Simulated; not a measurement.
**Cu(PF3)H (CuPHF₃): geometry optimisation**

Aim: relax Cu(PF3)H (CuPHF₃) at this level.

The runs use an electronic-structure code; RKS wB97X-V/def2-SVP.

## (1) Starting geometry

6 atoms, charge 0, spin multiplicity 1.

Atoms are counted from 1 here; the program's logs count them from 0.

Bond lengths: Cu1–P2 2.170 Å, Cu1–H6 1.526 Å, P2–F3 1.601 Å, P2–F4 1.601 Å, P2–F5 1.601 Å. Angles: P2–Cu1–H6 179.5°, Cu1–P2–F3 118.9°, Cu1–P2–F4 118.5°, Cu1–P2–F5 118.7°, F3–P2–F4 98.9°, F3–P2–F5 98.8°, F4–P2–F5 98.9°.

Coordinates:

```tsv
atom	x (Å)	y (Å)	z (Å)
Cu1	-0.0119	0.0123	-1.5765
P2	0.0022	0.0001	0.5930
F3	0.1319	1.3917	1.3748
F4	1.1588	-0.8133	1.3441
F5	-1.2644	-0.6002	1.3671
H6	-0.0165	0.0094	-3.1025
```

## (2) Relaxation

The input, input.yaml:

```yaml
crystal:
  periodic: [false, false, false]
  atoms:
    - { symbol: Cu, position_ang: [-0.01194, 0.012259, -1.57655] }
    - { symbol: P, position_ang: [0.002222, 0.000117, 0.593018] }
    - { symbol: F, position_ang: [0.131852, 1.391658, 1.374804] }
    - { symbol: F, position_ang: [1.158799, -0.813278, 1.344108] }
    - { symbol: F, position_ang: [-1.26441, -0.600183, 1.367072] }
    - { symbol: H, position_ang: [-0.016523, 0.009427, -3.102462] }
basis:
  gaussian: { orbitals: def2-SVP }
hamiltonian:
  xc: { name: wB97X-V }
output:
  forces: true
relax:
  f_tol: 0.003
  max_steps: 120
```

The run is started by

```
dft run input.yaml --threads 1 --pin off --max-ram 2560MiB --backend cpu --events-out ev --progress --plain --runs-dir out
```

The log of the run:

```text
Warning: RAYON_NUM_THREADS=1 ignored (pool sized by the plan → 1); use --threads N
The last accepted step is kept in <dir> (removed where the run ends without a failure and the disk answers)
Engine: dft, x86_64-unknown-linux-gnu
Functional definition: wB97X-V
  parameter omega = 0.3/bohr
  parameter cx = 0.167
  parameter cx1 = 0.603
  parameter cx2 = 1.194
  parameter css0 = 0.556
  parameter css1 = -0.257
  parameter cos0 = 1.219
  parameter cos1 = -1.850
  parameter b = 6.0
  parameter c = 0.01
  exchange = spin_sum(e_x_unif_sr(omega)*poly(b97_u_x, 1 - cx, cx1, cx2)) + cx*exact_x_sr(omega) + exact_x_lr(omega)
  correlation = spin_sum(e_c_pw_same_spin*poly(b97_u_same, css0, css1))
      + integral(e_c_pw_opposite_spin*poly(b97_u_opposite, cos0, cos1)) + vv10(b, c)
1028 factors; integrals over basis functions are off by at most 3.5e-4 eV
230 factors; integrals over basis functions are off by at most 1.5e-6 eV
mean field evaluation 1: about -62066.7521 eV, gradient 6.3e1 eV
mean field evaluation 2: about -62033.8590 eV, gradient 1.8e2 eV
mean field evaluation 4: about -62073.6678 eV, gradient 7.7e0 eV
mean field evaluation 8: about -62073.7798 eV, gradient 7.6e-2 eV
mean field evaluation 16: about -62073.7798 eV, gradient 8.1e-5 eV
mean field -62073.77978642 eV, -2281.1693320317 hartree, gradient 8.1e-5 eV, S^2 0.000000; 0 other end points of the search recorded, 0 dependent functions left out
the calculation of the forces begins
reference -62073.77978387 eV, -2281.1693319380 hartree; 36, 36 occupied and 60, 60 virtual orbitals, 1028 factors
relax step   1: F+E_penalty+E_count = -62073.77978642 eV  Δ(F+E_penalty+E_count) = +0.000e0 eV  max|allowed force component| = 1.312e0 eV/Å  Δτ_max = 0.0000 Å  (30 SCF iters, accepted)
these checks for a lower state are left out or cut short: starts, cluster_reference, orbital_swaps, neighbouring_geometries, increment
1028 factors; integrals over basis functions are off by at most 3.5e-4 eV
230 factors; integrals over basis functions are off by at most 1.5e-6 eV
mean field -62073.80173598 eV, -2281.1701386632 hartree, gradient 1.9e-5 eV, S^2 0.000000; 0 other end points of the search recorded, 0 dependent functions left out
the calculation of the forces begins
reference -62073.80173343 eV, -2281.1701385696 hartree; 36, 36 occupied and 60, 60 virtual orbitals, 1028 factors
relax step   2: F+E_penalty+E_count = -62073.80173598 eV  Δ(F+E_penalty+E_count) = -2.195e-2 eV  max|allowed force component| = 7.911e-1 eV/Å  Δτ_max = 0.0097 Å  (38 SCF iters, accepted)
these checks for a lower state are left out or cut short: starts, cluster_reference, orbital_swaps, neighbouring_geometries, increment
1028 factors; integrals over basis functions are off by at most 3.5e-4 eV
230 factors; integrals over basis functions are off by at most 1.5e-6 eV
mean field -62073.81156656 eV, -2281.1704999305 hartree, gradient 1.9e-5 eV, S^2 0.000000; 0 other end points of the search recorded, 0 dependent functions left out
the calculation of the forces begins
reference -62073.81156401 eV, -2281.1704998367 hartree; 36, 36 occupied and 60, 60 virtual orbitals, 1028 factors
relax step   3: F+E_penalty+E_count = -62073.81156656 eV  Δ(F+E_penalty+E_count) = -9.831e-3 eV  max|allowed force component| = 9.313e-2 eV/Å  Δτ_max = 0.0104 Å  (37 SCF iters, accepted)
these checks for a lower state are left out or cut short: starts, cluster_reference, orbital_swaps, neighbouring_geometries, increment
1028 factors; integrals over basis functions are off by at most 3.5e-4 eV
230 factors; integrals over basis functions are off by at most 1.5e-6 eV
mean field evaluation 32: about -62073.7795 eV, gradient 4.5e-1 eV
mean field -62073.81186134 eV, -2281.1705107632 hartree, gradient 2.4e-5 eV, S^2 0.000000; 0 other end points of the search recorded, 0 dependent functions left out
the calculation of the forces begins
reference -62073.81185879 eV, -2281.1705106695 hartree; 36, 36 occupied and 60, 60 virtual orbitals, 1028 factors
relax step   4: F+E_penalty+E_count = -62073.81186134 eV  Δ(F+E_penalty+E_count) = -2.948e-4 eV  max|allowed force component| = 6.564e-3 eV/Å  Δτ_max = 0.0033 Å  (29 SCF iters, accepted)
these checks for a lower state are left out or cut short: starts, cluster_reference, orbital_swaps, neighbouring_geometries, increment
1028 factors; integrals over basis functions are off by at most 3.5e-4 eV
230 factors; integrals over basis functions are off by at most 1.5e-6 eV
mean field -62073.81186476 eV, -2281.1705108890 hartree, gradient 1.9e-5 eV, S^2 0.000000; 0 other end points of the search recorded, 0 dependent functions left out
the calculation of the forces begins
reference -62073.81186221 eV, -2281.1705107953 hartree; 36, 36 occupied and 60, 60 virtual orbitals, 1028 factors
relax step   5: F+E_penalty+E_count = -62073.81186476 eV  Δ(F+E_penalty+E_count) = -3.423e-6 eV  max|allowed force component| = 1.266e-3 eV/Å  Δτ_max = 0.0004 Å  (25 SCF iters, accepted)
1028 factors; integrals over basis functions are off by at most 3.5e-4 eV
230 factors; integrals over basis functions are off by at most 1.5e-6 eV
mean field -62073.81186476 eV, -2281.1705108890 hartree, gradient 1.9e-5 eV, S^2 0.000000; 1 other end points of the search recorded, 0 dependent functions left out
the calculation of the forces begins
reference -62073.81186221 eV, -2281.1705107953 hartree; 36, 36 occupied and 60, 60 virtual orbitals, 1028 factors
Total energy: -62073.81186221 eV, -2281.1705107953 hartree
Atom 0 at    -0.009998     0.008172    -1.577928 Å, force     0.000048    -0.000093     0.000746 eV/Å
Atom 1 at     0.003788    -0.002978     0.604196 Å, force    -0.000014     0.000019     0.000698 eV/Å
Atom 2 at     0.130002     1.373169     1.366663 Å, force     0.000042     0.000272    -0.000106 eV/Å
Atom 3 at     1.143093    -0.802133     1.348778 Å, force     0.000179    -0.000147    -0.000010 eV/Å
Atom 4 at    -1.247337    -0.591904     1.365069 Å, force    -0.000209    -0.000136    -0.000062 eV/Å
Atom 5 at    -0.019548     0.015673    -3.106788 Å, force    -0.000046     0.000085    -0.001266 eV/Å
Dipole moment:     0.004179    -0.003237     0.670128 e Å
```

Run time: 97 s. Hardware: 1 thread of Intel Xeon Platinum 8259CL at 2.50GHz (Skylake/Cascade Lake), shared host; peak memory 0.35 GiB.

The steps of the relaxation:

```tsv
step	energy from step 1 (eV)	largest force component (eV/Å)
1	0.0000	1.3116
2	-0.0220	0.7911
3	-0.0318	0.0931
4	-0.0321	0.0066
5	-0.0321	0.0013
```

Bonds that changed most:

```tsv
bond	before (Å)	after (Å)	change (Å)
P2–F3	1.601	1.578	-0.023
P2–F5	1.601	1.578	-0.023
P2–F4	1.601	1.578	-0.023
Cu1–P2	2.170	2.182	+0.013
Cu1–H6	1.526	1.529	+0.003
```

## (3) Summary of results

| quantity | value |
| --- | --- |
| energy gained | 0.0321 eV |
| root mean square move | 0.015 Å |
| dipole moment | 3.22 D |

In words: Bond lengths: Cu1–P2 2.182 Å, Cu1–H6 1.529 Å, P2–F3 1.578 Å, P2–F4 1.578 Å, P2–F5 1.578 Å. Angles: P2–Cu1–H6 180.0°, Cu1–P2–F3 118.6°, Cu1–P2–F4 118.6°, Cu1–P2–F5 118.6°, F3–P2–F4 99.0°, F3–P2–F5 99.0°, F4–P2–F5 99.0°. No frequencies were computed here.
